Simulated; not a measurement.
**Exchange and kinetic functionals tested on atomic densities: Hs⁺, Os²³⁺, Tc, Os³⁺, Xe, Zr⁴⁺**

Aim: take each self-consistent density and evaluate many functionals on it, against the exact exchange and kinetic energies of the same orbitals. Every spin shell is full or empty, so the densities are truly spherical.

Method: non-relativistic Kohn-Sham, PBE, spin-polarised, spherical densities, point nucleus; open shells are filled with parallel spins first. Code: a radial shooting solver on a logarithmic mesh, Libxc functionals.

**1. What is computed**

| Item | Value |
| --- | --- |
| species | Hs⁺ ([Rn] 5f14 6d5 7s2), Os²³⁺ ([Kr] 4d10 4f7), Tc ([Kr] 4d5 5s2), Os³⁺ ([Xe] 4f14 5d5), Xe ([Xe]), Zr⁴⁺ ([Kr]) |

In the logs a row gives level, spin channel, occupation and eigenvalue; Etot, Ekin, Encl (electron-nucleus), Eh (Hartree) and Exc are energies, all in hartree; err is the last residual, it the number of iterations.

**2. Hs⁺, [Rn] 5f14 6d5 7s2**

The run's settings:

```text
Z 108
configuration [Rn] 5f14 6d5 7s2
relativity non-relativistic
functional pbe,pbe
spin polarised
nucleus point
```

Log:

```text
1s      1   1.0000       -5150.83935892
2s      1   1.0000        -923.30930494
2p      1   3.0000        -898.09403723
3s      1   1.0000        -245.72599243
3p      1   3.0000        -232.94165802
3d      1   5.0000        -209.04358498
4s      1   1.0000         -67.89617441
4p      1   3.0000         -61.65881485
4d      1   5.0000         -49.94148831
4f      1   7.0000         -33.45347428
5s      1   1.0000         -16.14830363
5p      1   3.0000         -13.47643193
5d      1   5.0000          -8.65050936
5f      1   7.0000          -2.60835660
6s      1   1.0000          -2.75686358
6p      1   3.0000          -1.93382730
6d      1   5.0000          -0.69278840
7s      1   1.0000          -0.44186752
1s      2   1.0000       -5150.83937443
2s      2   1.0000        -923.30230448
2p      2   3.0000        -898.08858901
3s      2   1.0000        -245.72342649
3p      2   3.0000        -232.93928733
3d      2   5.0000        -209.03947148
4s      2   1.0000         -67.89231874
4p      2   3.0000         -61.65458854
4d      2   5.0000         -49.93622937
4f      2   7.0000         -33.44848491
5s      2   1.0000         -16.13890745
5p      2   3.0000         -13.46716327
5d      2   5.0000          -8.64044417
5f      2   7.0000          -2.58898430
6s      2   1.0000          -2.66741873
6p      2   3.0000          -1.83198327
6d      2   0.0000          -0.58165906
7s      2   1.0000          -0.39602497
Etot -37558.83408022606
Ekin 37552.47872825804
Encl -89034.74385583338
Eh 14489.677604880239
Exc -566.2465575309573
err 2.7966436900664624e-09
it 14
```

The top filled level is 7s down, -10.776 eV. Exact exchange of these orbitals: -561.114 hartree.

Radial moments (bohr):

```tsv
level	occupation	energy (eV)	<r>	outermost maximum (interpolated)	90 % within	nodes
5f up	7	-70.977	0.7639	0.649	1.16	1
5f down	7	-70.450	0.7597	0.649	1.15	1
6p up	3	-52.622	1.391	1.25	1.99	4
6p down	3	-49.851	1.381	1.24	1.98	4
6d up	5	-18.852	1.838	1.53	2.74	3
6d down	0	-15.828	1.881	1.52	2.85	3
7s up	1	-12.024	3.182	2.81	4.58	6
7s down	1	-10.776	3.348	2.94	4.83	6
```

Radial density 4πr²ρ:

```tsv
r (bohr)	4πr²ρ (e/bohr)
0.000641	4.111
0.00104	9.859
0.00166	22.14
0.00268	46.39
0.00434	84.99
0.00701	126.4
0.0112	141.0
0.0182	132.5
0.0294	172.5
0.0474	204.8
0.0761	184.8
0.123	200.0
0.199	155.1
0.321	111.7
0.519	68.76
0.832	37.13
1.34	14.60
2.17	3.941
3.51	0.9292
5.63	0.08608
```

**3. Os²³⁺, [Kr] 4d10 4f7**

The run's settings:

```text
Z 76
configuration [Kr] 4d10 4f7
relativity non-relativistic
functional pbe,pbe
spin polarised
nucleus point
```

Log:

```text
1s      1   1.0000       -2501.64041812
2s      1   1.0000        -434.38377087
2p      1   3.0000        -417.86091394
3s      1   1.0000        -119.25398603
3p      1   3.0000        -111.55985084
3d      1   5.0000         -97.20848155
4s      1   1.0000         -42.43558057
4p      1   3.0000         -39.12931318
4d      1   5.0000         -33.09439884
4f      1   7.0000         -25.16695132
1s      2   1.0000       -2501.64124604
2s      2   1.0000        -434.36993219
2p      2   3.0000        -417.85321293
3s      2   1.0000        -118.94585706
3p      2   3.0000        -111.28184323
3d      2   5.0000         -97.01182258
4s      2   1.0000         -42.06553820
4p      2   3.0000         -38.75956931
4d      2   5.0000         -32.71859211
4f      2   0.0000         -24.75420246
Etot -16072.36962319602
Ekin 16069.286951076441
Encl -36929.83707017713
Eh 5083.311785369386
Exc -295.1312894647226
err 1.07964270397346e-08
it 14
```

4f up is the highest filled level (-684.83 eV). Exact exchange of these orbitals: -293.241 hartree.

**4. Tc, [Kr] 4d5 5s2**

The run's settings:

```text
Z 43
configuration [Kr] 4d5 5s2
relativity non-relativistic
functional pbe,pbe
spin polarised
nucleus point
```

Log:

```text
1s      1   1.0000        -746.70335740
2s      1   1.0000        -104.66693378
2p      1   3.0000         -96.63257796
3s      1   1.0000         -18.16035998
3p      1   3.0000         -15.04213951
3d      1   5.0000          -9.32030093
4s      1   1.0000          -2.59119932
4p      1   3.0000          -1.68405654
4d      1   5.0000          -0.30853993
5s      1   1.0000          -0.19273337
1s      2   1.0000        -746.70361677
2s      2   1.0000        -104.64280939
2p      2   3.0000         -96.61503418
3s      2   1.0000         -18.14885754
3p      2   3.0000         -15.02862157
3d      2   5.0000          -9.29885525
4s      2   1.0000          -2.47034092
4p      2   3.0000          -1.55685317
4d      2   0.0000          -0.18680186
5s      2   1.0000          -0.15025036
Etot -4206.407123840711
Ekin 4204.48679986785
Encl -10010.927946426287
Eh 1725.972111743061
Exc -125.93808902533527
err 6.886546146610649e-09
it 13
```

5s down is the highest filled level (-4.089 eV). Exact exchange of these orbitals: -124.292 hartree.

**5. Os³⁺, [Xe] 4f14 5d5**

The run's settings:

```text
Z 76
configuration [Xe] 4f14 5d5
relativity non-relativistic
functional pbe,pbe
spin polarised
nucleus point
```

Log:

```text
1s      1   1.0000       -2478.14360456
2s      1   1.0000        -410.85812275
2p      1   3.0000        -394.35519475
3s      1   1.0000         -95.65229023
3p      1   3.0000         -87.95138676
3d      1   5.0000         -73.59408473
4s      1   1.0000         -20.50206357
4p      1   3.0000         -17.24181631
4d      1   5.0000         -11.27978463
4f      1   7.0000          -3.41118057
5s      1   1.0000          -3.86491057
5p      1   3.0000          -2.88139505
5d      1   5.0000          -1.37342435
1s      2   1.0000       -2478.14381266
2s      2   1.0000        -410.84481085
2p      2   3.0000        -394.34517633
3s      2   1.0000         -95.64767356
3p      2   3.0000         -87.94656868
3d      2   5.0000         -73.58547718
4s      2   1.0000         -20.49222699
4p      2   3.0000         -17.23132732
4d      2   5.0000         -11.26688101
4f      2   7.0000          -3.39076843
5s      2   1.0000          -3.74917439
5p      2   3.0000          -2.75317229
5d      2   0.0000          -1.23227911
Etot -16292.50554572065
Ekin 16288.460072444379
Encl -38717.84154233728
Eh 6456.653605778539
Exc -319.7776816062914
err 2.052236574019302e-09
it 16
```

Highest occupied level: 5d up at -37.373 eV. Exact exchange of these orbitals: -316.204 hartree.

**6. Xe, [Xe]**

The run's settings:

```text
Z 54
configuration [Xe]
relativity non-relativistic
functional pbe,pbe
spin polarised
nucleus point
```

Log:

```text
1s      1   1.0000       -1209.94448528
2s      1   1.0000        -183.47527854
2p      1   3.0000        -172.65368842
3s      1   1.0000         -37.45699379
3p      1   3.0000         -32.88024999
3d      1   5.0000         -24.37065602
4s      1   1.0000          -6.69786321
4p      1   3.0000          -5.07313596
4d      1   5.0000          -2.28399812
5s      1   1.0000          -0.66464131
5p      1   3.0000          -0.30463806
1s      2   1.0000       -1209.94448528
2s      2   1.0000        -183.47527854
2p      2   3.0000        -172.65368842
3s      2   1.0000         -37.45699379
3p      2   3.0000         -32.88024999
3d      2   5.0000         -24.37065602
4s      2   1.0000          -6.69786321
4p      2   3.0000          -5.07313596
4d      2   5.0000          -2.28399812
5s      2   1.0000          -0.66464131
5p      2   3.0000          -0.30463806
Etot -7234.23321198271
Ekin 7231.63256372616
Encl -17165.97186306084
Eh 2881.259817367833
Exc -181.15373001586136
err 7.288092166501848e-09
it 13
```

The top filled level is 5p, -8.290 eV. Exact exchange of these orbitals: -179.029 hartree.

**7. Zr⁴⁺, [Kr]**

The run's settings:

```text
Z 40
configuration [Kr]
relativity non-relativistic
functional pbe,pbe
spin polarised
nucleus point
```

Log:

```text
1s      1   1.0000        -641.78285782
2s      1   1.0000         -88.93142266
2p      1   3.0000         -81.63492446
3s      1   1.0000         -15.84519510
3p      1   3.0000         -13.10510102
3d      1   5.0000          -8.11411820
4s      1   1.0000          -3.42437323
4p      1   3.0000          -2.66545102
1s      2   1.0000        -641.78285782
2s      2   1.0000         -88.93142266
2p      2   3.0000         -81.63492446
3s      2   1.0000         -15.84519510
3p      2   3.0000         -13.10510102
3d      2   5.0000          -8.11411820
4s      2   1.0000          -3.42437323
4p      2   3.0000          -2.66545102
Etot -3537.6229543471636
Ekin 3535.9480474468464
Encl -8368.468595472397
Eh 1405.6858258749512
Exc -110.78823219656407
err 7.780915610654803e-09
it 14
```

Highest occupied level: 4p at -72.531 eV. Exact exchange of these orbitals: -109.439 hartree.

**8. What came out**

```tsv
error in magnitude (%)	Hs⁺	Os²³⁺	Tc	Os³⁺	Xe	Zr⁴⁺
exchange, LDA	-3.32	-4.31	-5.15	-3.84	-4.73	-5.39
exchange, PBE	-0.34	-0.50	-0.40	-0.28	-0.44	-0.46
exchange, revPBE	-0.27	-0.36	-0.24	-0.19	-0.31	-0.29
exchange, RPBE	-0.25	-0.32	-0.18	-0.16	-0.27	-0.22
exchange, B86b	-0.04	-0.13	+0.04	+0.07	-0.03	-0.00
exchange, G96	+0.47	+0.33	+0.35	+0.53	+0.34	+0.31
exchange, EV93	-0.59	-0.45	-0.16	-0.42	-0.38	-0.14
exchange, MS2	-0.69	-0.76	-0.50	-0.61	-0.62	-0.50
exchange, Tao-Mo	-0.83	-0.94	-0.74	-0.77	-0.84	-0.74
kinetic, Thomas-Fermi	-4.18	-4.77	-5.53	-4.72	-5.19	-5.66
kinetic, von Weizsacker	-68.01	-63.27	-56.30	-63.95	-59.48	-55.18
kinetic, TF + vW	+27.81	+31.96	+38.17	+31.33	+35.33	+39.16
kinetic, TF + vW/5	+2.22	+2.57	+3.21	+2.49	+2.92	+3.30
kinetic, LC94	+0.04	+0.01	+0.08	-0.01	+0.06	+0.07
kinetic, APBEK	+0.06	+0.04	+0.14	+0.02	+0.10	+0.14
kinetic, LKT	+14.23	+16.65	+20.36	+16.21	+18.61	+20.97
kinetic, DePristo-Kress	-0.19	-0.19	-0.06	-0.22	-0.12	-0.05
kinetic, Ernzerhof	-0.44	-0.45	-0.37	-0.50	-0.42	-0.36
```

In words: Negative means that the magnitude is too small. For exchange the mean absolute error is least for B86b (0.05 %) and largest for LDA (4.46 %). Among the orbital-free kinetic functionals LC94 (0.05 %) does best and von Weizsacker (61.03 %) worst. The functionals are evaluated on one density each, not self-consistently.

Time and hardware: 6 timed runs behind this took 0.26 to 0.52 s of wall time each (median 0.32 s), on one thread (processor not recorded).
